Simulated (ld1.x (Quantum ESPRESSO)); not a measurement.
# Tantalum: generating and testing an ultrasoft potential, part 2 of 2

Aim: build the potential from the settings below, then test how well it stands in for the atom: other configurations, scattering, ghost states and the plane-wave cutoff that it needs.

ld1.x (Quantum ESPRESSO) 7.5; PBEsol, scalar-relativistic. Earlier steps stand in the parts before.

## (3) Testing the new file in other configurations

Input file Ta.test.in:

```
 &input
   title='Ta', zed=73., rel=1, dft='PBESOL', iswitch=2,
   config='[Xe] 4f14 5d3 6s1.5 6p0'
 /
 &test
   file_pseudo='Ta.UPF', nconf=8,
   configts(1)='5s2 5p6 5d3 6s1.5 6p0',
   configts(2)='5s2 5p6 5d3 6s2 6p0',
   configts(3)='5s2 5p6 5d3 6s1 6p0',
   configts(4)='5s2 5p6 5d3 6s0 6p0',
   configts(5)='5s2 5p6 5d4 6s1 6p0',
   configts(6)='5s2 5p6 5d3 6s0 6p2',
   configts(7)='5s2 5p5 5d3 6s2 6p0',
   configts(8)='5s2 5p6 5d2 6s2 6p1'
 /
```

Run with:

```console
$ ld1.x < Ta.test.in > Ta.test.out
```

Ta.test.out, the pseudopotential blocks, each with the warnings that came before it:

```text
     ---------------------- Testing the pseudopotential ----------------------

     Ta
     scalar relativistic calculation

     atomic number is 73.00   valence charge is 13.00
     dft =PBESOL   lsd =0 sic =0 latt =0  beta=0.20 tr2=1.0E-14
     mesh =1273 r(mesh) = 100.43799 xmin = -7.00 dx = 0.01250

     n l     nl             e AE (Ry)        e PS (Ry)    De AE-PS (Ry)
     1 0     5S   1( 2.00)       -5.62171       -5.62129       -0.00042
     2 1     5P   1( 6.00)       -3.15191       -3.15165       -0.00026
     3 2     5D   1( 3.00)       -0.51066       -0.51066       -0.00000
     2 0     6S   1( 1.50)       -0.62324       -0.62317       -0.00006
     3 1     6P   1( 0.00)       -0.28457       -0.28464        0.00007

     eps = 6.3E-15  iter =  9

     Etot =  -31199.566513 Ry,  -15599.783256 Ha, -424491.727540 eV
     Etotps =  -137.734971 Ry,     -68.867486 Ha,   -1873.979753 eV

     Ekin =      38.680777 Ry,      19.340389 Ha,     526.278785 eV
     Encl =    -230.957702 Ry,    -115.478851 Ha,   -3142.339623 eV
     Ehrt =      88.077756 Ry,      44.038878 Ha,    1198.358916 eV
     Ecxc =     -37.241534 Ry,     -18.620767 Ha,    -506.696877 eV
     (Ecc =     -19.464141 Ry,      -9.732071 Ha,    -264.823134 eV)
     Epseu=       3.705732 Ry,       1.852866 Ha,      50.419046 eV

     ---------------------- End of pseudopotential test ----------------------

     Warning: convergence not achieved
     ---------------------- Testing the pseudopotential ----------------------

     Ta
     scalar relativistic calculation

     atomic number is 73.00   valence charge is 13.00
     dft =PBESOL   lsd =0 sic =0 latt =0  beta=0.20 tr2=1.0E-14
     mesh =1273 r(mesh) = 100.43799 xmin = -7.00 dx = 0.01250

     n l     nl             e AE (Ry)        e PS (Ry)    De AE-PS (Ry)
     1 0     5S   1( 2.00)       -5.36769       -5.36237       -0.00532  !
     2 1     5P   1( 6.00)       -2.89703       -2.89413       -0.00290
     3 2     5D   1( 3.00)       -0.26609       -0.26652        0.00043
     2 0     6S   1( 2.00)       -0.40207       -0.40148       -0.00059
     3 1     6P   1( 0.00)       -0.10022       -0.10110        0.00087

     eps = 1.0E-04  iter =201

     Etot =  -31199.822142 Ry,  -15599.911071 Ha, -424495.205551 eV
     Etotps =  -138.000253 Ry,     -69.000127 Ha,   -1877.589094 eV
     dEtot_ae =      -0.255629 Ry
     dEtot_ps =      -0.265282 Ry,   Delta E=       0.009653 Ry

     Ekin =      39.911692 Ry,      19.955846 Ha,     543.026234 eV
     Encl =    -234.380132 Ry,    -117.190066 Ha,   -3188.904148 eV
     Ehrt =      91.319773 Ry,      45.659887 Ha,    1242.468810 eV
     Ecxc =     -37.431391 Ry,     -18.715696 Ha,    -509.280020 eV
     (Ecc =     -19.464141 Ry,      -9.732071 Ha,    -264.823134 eV)
     Epseu=       2.579805 Ry,       1.289902 Ha,      35.100030 eV

     ---------------------- End of pseudopotential test ----------------------

     ---------------------- Testing the pseudopotential ----------------------

     Ta
     scalar relativistic calculation

     atomic number is 73.00   valence charge is 13.00
     dft =PBESOL   lsd =0 sic =0 latt =0  beta=0.20 tr2=1.0E-14
     mesh =1273 r(mesh) = 100.43799 xmin = -7.00 dx = 0.01250

     n l     nl             e AE (Ry)        e PS (Ry)    De AE-PS (Ry)
     1 0     5S   1( 2.00)       -5.89872       -5.90139        0.00268
     2 1     5P   1( 6.00)       -3.42933       -3.43097        0.00164
     3 2     5D   1( 3.00)       -0.77413       -0.77409       -0.00003
     2 0     6S   1( 1.00)       -0.85692       -0.85749        0.00058
     3 1     6P   1( 0.00)       -0.48399       -0.48340       -0.00059

     eps = 3.9E-15  iter = 17

     Etot =  -31199.197040 Ry,  -15599.598520 Ha, -424486.700614 eV
     Etotps =  -137.365292 Ry,     -68.682646 Ha,   -1868.950002 eV
     dEtot_ae =       0.369472 Ry
     dEtot_ps =       0.369680 Ry,   Delta E=      -0.000208 Ry

     Ekin =      38.053194 Ry,      19.026597 Ha,     517.740083 eV
     Encl =    -227.304396 Ry,    -113.652198 Ha,   -3092.633858 eV
     Ehrt =      84.703283 Ry,      42.351642 Ha,    1152.446880 eV
     Ecxc =     -37.050321 Ry,     -18.525160 Ha,    -504.095293 eV
     (Ecc =     -19.464141 Ry,      -9.732071 Ha,    -264.823134 eV)
     Epseu=       4.232948 Ry,       2.116474 Ha,      57.592186 eV

     ---------------------- End of pseudopotential test ----------------------

     ---------------------- Testing the pseudopotential ----------------------

     Ta
     scalar relativistic calculation

     atomic number is 73.00   valence charge is 13.00
     dft =PBESOL   lsd =0 sic =0 latt =0  beta=0.20 tr2=1.0E-14
     mesh =1273 r(mesh) = 100.43799 xmin = -7.00 dx = 0.01250

     n l     nl             e AE (Ry)        e PS (Ry)    De AE-PS (Ry)
     1 0     5S   1( 2.00)       -6.51098       -6.52524        0.01426  !
     2 1     5P   1( 6.00)       -4.04066       -4.05030        0.00964  !
     3 2     5D   1( 3.00)       -1.34681       -1.34821        0.00140
     2 0     6S   1( 0.00)       -1.35026       -1.35504        0.00478
     3 1     6P   1( 0.00)       -0.91157       -0.90860       -0.00297

     eps = 5.8E-15  iter = 11

     Etot =  -31198.096293 Ry,  -15599.048146 Ha, -424471.724179 eV
     Etotps =  -136.262082 Ry,     -68.131041 Ha,   -1853.940073 eV
     dEtot_ae =       1.470220 Ry
     dEtot_ps =       1.472889 Ry,   Delta E=      -0.002669 Ry

     Ekin =      36.348129 Ry,      18.174064 Ha,     494.541483 eV
     Encl =    -219.122875 Ry,    -109.561438 Ha,   -2981.318594 eV
     Ehrt =      77.659620 Ry,      38.829810 Ha,    1056.612953 eV
     Ecxc =     -36.641569 Ry,     -18.320784 Ha,    -498.533942 eV
     (Ecc =     -19.464141 Ry,      -9.732071 Ha,    -264.823134 eV)
     Epseu=       5.494614 Ry,       2.747307 Ha,      74.758027 eV

     ---------------------- End of pseudopotential test ----------------------

     ---------------------- Testing the pseudopotential ----------------------

     Ta
     scalar relativistic calculation

     atomic number is 73.00   valence charge is 13.00
     dft =PBESOL   lsd =0 sic =0 latt =0  beta=0.20 tr2=1.0E-14
     mesh =1273 r(mesh) = 100.43799 xmin = -7.00 dx = 0.01250

     n l     nl             e AE (Ry)        e PS (Ry)    De AE-PS (Ry)
     1 0     5S   1( 2.00)       -5.24335       -5.24474        0.00139
     2 1     5P   1( 6.00)       -2.78179       -2.78242        0.00062
     3 2     5D   1( 4.00)       -0.19584       -0.19547       -0.00037
     2 0     6S   1( 1.00)       -0.36671       -0.36739        0.00067
     3 1     6P   1( 0.00)       -0.08686       -0.08657       -0.00029

     eps = 1.8E-15  iter = 33

     Etot =  -31199.668077 Ry,  -15599.834039 Ha, -424493.109397 eV
     Etotps =  -137.835939 Ry,     -68.917970 Ha,   -1875.353491 eV
     dEtot_ae =      -0.101565 Ry
     dEtot_ps =      -0.100968 Ry,   Delta E=      -0.000597 Ry

     Ekin =      38.343398 Ry,      19.171699 Ha,     521.688502 eV
     Encl =    -235.915554 Ry,    -117.957777 Ha,   -3209.794630 eV
     Ehrt =      92.570522 Ry,      46.285261 Ha,    1259.486115 eV
     Ecxc =     -37.563722 Ry,     -18.781861 Ha,    -511.080479 eV
     (Ecc =     -19.464141 Ry,      -9.732071 Ha,    -264.823134 eV)
     Epseu=       4.729417 Ry,       2.364709 Ha,      64.347000 eV

     ---------------------- End of pseudopotential test ----------------------

     ---------------------- Testing the pseudopotential ----------------------

     Ta
     scalar relativistic calculation

     atomic number is 73.00   valence charge is 13.00
     dft =PBESOL   lsd =0 sic =0 latt =0  beta=0.20 tr2=1.0E-14
     mesh =1273 r(mesh) = 100.43799 xmin = -7.00 dx = 0.01250

     n l     nl             e AE (Ry)        e PS (Ry)    De AE-PS (Ry)
     1 0     5S   1( 2.00)       -5.58445       -5.61137        0.02693  !
     2 1     5P   1( 6.00)       -3.11305       -3.13234        0.01929  !
     3 2     5D   1( 3.00)       -0.44727       -0.45224        0.00497
     2 0     6S   1( 0.00)       -0.53295       -0.54186        0.00890  !
     3 1     6P   1( 2.00)       -0.19886       -0.19810       -0.00075

     eps = 5.9E-15  iter = 13

     Etot =  -31199.185332 Ry,  -15599.592666 Ha, -424486.541319 eV
     Etotps =  -137.347502 Ry,     -68.673751 Ha,   -1868.707966 eV
     dEtot_ae =       0.381180 Ry
     dEtot_ps =       0.387469 Ry,   Delta E=      -0.006289 Ry

     Ekin =      38.044194 Ry,      19.022097 Ha,     517.617634 eV
     Encl =    -230.887043 Ry,    -115.443522 Ha,   -3141.378257 eV
     Ehrt =      88.543125 Ry,      44.271563 Ha,    1204.690590 eV
     Ecxc =     -37.132483 Ry,     -18.566241 Ha,    -505.213166 eV
     (Ecc =     -19.464141 Ry,      -9.732071 Ha,    -264.823134 eV)
     Epseu=       4.084704 Ry,       2.042352 Ha,      55.575233 eV

     ---------------------- End of pseudopotential test ----------------------

     ---------------------- Testing the pseudopotential ----------------------

     Ta
     scalar relativistic calculation

     atomic number is 73.00   valence charge is 13.00
     dft =PBESOL   lsd =0 sic =0 latt =0  beta=0.20 tr2=1.0E-14
     mesh =1273 r(mesh) = 100.43799 xmin = -7.00 dx = 0.01250

     n l     nl             e AE (Ry)        e PS (Ry)    De AE-PS (Ry)
     1 0     5S   1( 2.00)       -6.26646       -6.29340        0.02694  !
     2 1     5P   1( 5.00)       -3.75623       -3.77693        0.02071  !
     3 2     5D   1( 3.00)       -0.97809       -0.98178        0.00369
     2 0     6S   1( 2.00)       -0.95406       -0.95694        0.00288
     3 1     6P   1( 0.00)       -0.53921       -0.53556       -0.00365

     eps = 7.8E-15  iter = 29

     Etot =  -31196.513567 Ry,  -15598.256783 Ha, -424450.190096 eV
     Etotps =  -134.669071 Ry,     -67.334535 Ha,   -1832.266048 eV
     dEtot_ae =       3.052946 Ry
     dEtot_ps =       3.065901 Ry,   Delta E=      -0.012955 Ry

     Ekin =      40.927585 Ry,      20.463793 Ha,     556.848162 eV
     Encl =    -221.428806 Ry,    -110.714403 Ha,   -3012.692377 eV
     Ehrt =      81.147152 Ry,      40.573576 Ha,    1104.063243 eV
     Ecxc =     -36.397554 Ry,     -18.198777 Ha,    -495.213948 eV
     (Ecc =     -19.464141 Ry,      -9.732071 Ha,    -264.823134 eV)
     Epseu=       1.082552 Ry,       0.541276 Ha,      14.728872 eV

     ---------------------- End of pseudopotential test ----------------------

     ---------------------- Testing the pseudopotential ----------------------

     Ta
     scalar relativistic calculation

     atomic number is 73.00   valence charge is 13.00
     dft =PBESOL   lsd =0 sic =0 latt =0  beta=0.20 tr2=1.0E-14
     mesh =1273 r(mesh) = 100.43799 xmin = -7.00 dx = 0.01250

     n l     nl             e AE (Ry)        e PS (Ry)    De AE-PS (Ry)
     1 0     5S   1( 2.00)       -5.63966       -5.64650        0.00683  !
     2 1     5P   1( 6.00)       -3.15620       -3.16119        0.00499
     3 2     5D   1( 2.00)       -0.45534       -0.45670        0.00136
     2 0     6S   1( 2.00)       -0.51755       -0.51812        0.00056
     3 1     6P   1( 1.00)       -0.17221       -0.17190       -0.00030

     eps = 3.4E-15  iter = 18

     Etot =  -31199.599203 Ry,  -15599.799601 Ha, -424492.172314 eV
     Etotps =  -137.767374 Ry,     -68.883687 Ha,   -1874.420612 eV
     dEtot_ae =      -0.032690 Ry
     dEtot_ps =      -0.032403 Ry,   Delta E=      -0.000288 Ry

     Ekin =      39.421177 Ry,      19.710589 Ha,     536.352438 eV
     Encl =    -230.418513 Ry,    -115.209257 Ha,   -3135.003584 eV
     Ehrt =      88.306935 Ry,      44.153467 Ha,    1201.477057 eV
     Ecxc =     -37.073023 Ry,     -18.536512 Ha,    -504.404175 eV
     (Ecc =     -19.464141 Ry,      -9.732071 Ha,    -264.823134 eV)
     Epseu=       1.996051 Ry,       0.998025 Ha,      27.157653 eV

     ---------------------- End of pseudopotential test ----------------------
```

1 test gave no usable energy difference (5s2 5p6 5d3 6s2 6p0).

The tests as a table, with energies relative to 5s2 5p6 5d3 6s1.5 6p0.

```csv
valence configuration,charge,ΔE all-electron (eV),error AE − PS (meV)
5s2 5p6 5d3 6s1 6p0,+1,5.027,-2.8
5s2 5p6 5d3 6s0 6p0,+2,20.003,-36
5s2 5p6 5d4 6s1 6p0,0,-1.382,-8.1
5s2 5p6 5d3 6s0 6p2,0,5.186,-86
5s2 5p5 5d3 6s2 6p0,+1,41.537,-176
5s2 5p6 5d2 6s2 6p1,0,-0.445,-3.9
```

## (4) Logarithmic derivatives

Taken from the files of the generation run. The phase is arctan(r·u′/u) with u = r·R, unwrapped, with energies in Ry. A pole is an energy at which the radial function vanishes at the test radius. The pseudo phase is shifted by a multiple of π to meet the all-electron one at the reference energy. Levels narrower than the energy grid can be missing from the poles. Left out: s, p, where the overlap operator is not positive , so their phases aren't trusted. The last column is the largest difference on the grid between −1 and +1 Ry.

| channel | radius (bohr) | reference (Ry) | poles AE | poles PS | window around the reference with phases within 0.05 rad (Ry) | largest difference near zero (rad) |
| --- | --- | --- | --- | --- | --- | --- |
| d | 2.21 | -0.51 | 1.00 | 1.00 | the whole range | 0.000 |

Phases (rad) along the scan:

```csv
E (Ry),d AE,d PS
-8.00,1.402,1.402
-7.52,1.396,1.396
-7.04,1.390,1.389
-6.56,1.382,1.382
-6.08,1.373,1.373
-5.60,1.363,1.363
-5.12,1.352,1.351
-4.64,1.337,1.337
-4.16,1.320,1.320
-3.68,1.298,1.298
-3.20,1.269,1.269
-2.72,1.228,1.228
-2.24,1.164,1.164
-1.76,1.052,1.052
-1.28,0.799,0.798
-0.80,0.036,0.036
-0.32,-0.985,-0.984
0.16,-1.353,-1.353
0.64,-1.504,-1.504
1.12,-1.589,-1.589
1.60,-1.650,-1.650
2.08,-1.702,-1.702
2.56,-1.753,-1.753
3.04,-1.811,-1.811
3.52,-1.885,-1.886
4.00,-1.993,-1.998
4.48,-2.178,-2.192
4.96,-2.551,-2.597
```

## (5) Cutoff and ghost test in a Bessel basis

A separate test, outside the generator: the pseudo-atom's Hamiltonian at the reference potential is diagonalised in spherical Bessel functions j_l(qr) that vanish at 20 bohr, with q² up to the cutoff.

No cutoffs are read. The overlap operator is not positive in s, p (lowest eigenvalue -0.107), so the test is not defined there. The ghost test is not conclusive.

## (6) Outcome

This closing draws on all 2 parts.

```
                                                quantity                                                value
                                                 cutoffs                                       not determined
                                            bound ghosts                                       not determined
                            largest test error (AE − PS)  -176 meV, for 5s2 5p5 5d3 6s2 6p0 (1 test unsolved)
largest phase difference near zero energy, channels read                                            0.000 rad
         lowest eigenvalue of the overlap (Bessel basis)                                           -0.107 (p)
               density cutoff estimated by the generator                                               146 Ry
```

In words: The overlap operator is not positive definite in s, p, so a plane-wave run would break down once the basis is large enough. The worst unpolarised test, 5s2 5p5 5d3 6s2 6p0, is off by 176 meV on 41.5 eV; by total energies transferability rates as poor. Of the tests 1 gave no usable energy difference, which is a warning in itself. No cutoffs are read. Ghosts could not be judged. Near zero energy the phases of the channels with partial waves that could be evaluated agree within 0.001 rad. 

The run behind this took 2.9 s of wall time on one thread of Arm Neoverse V1. The machine was shared with other jobs.
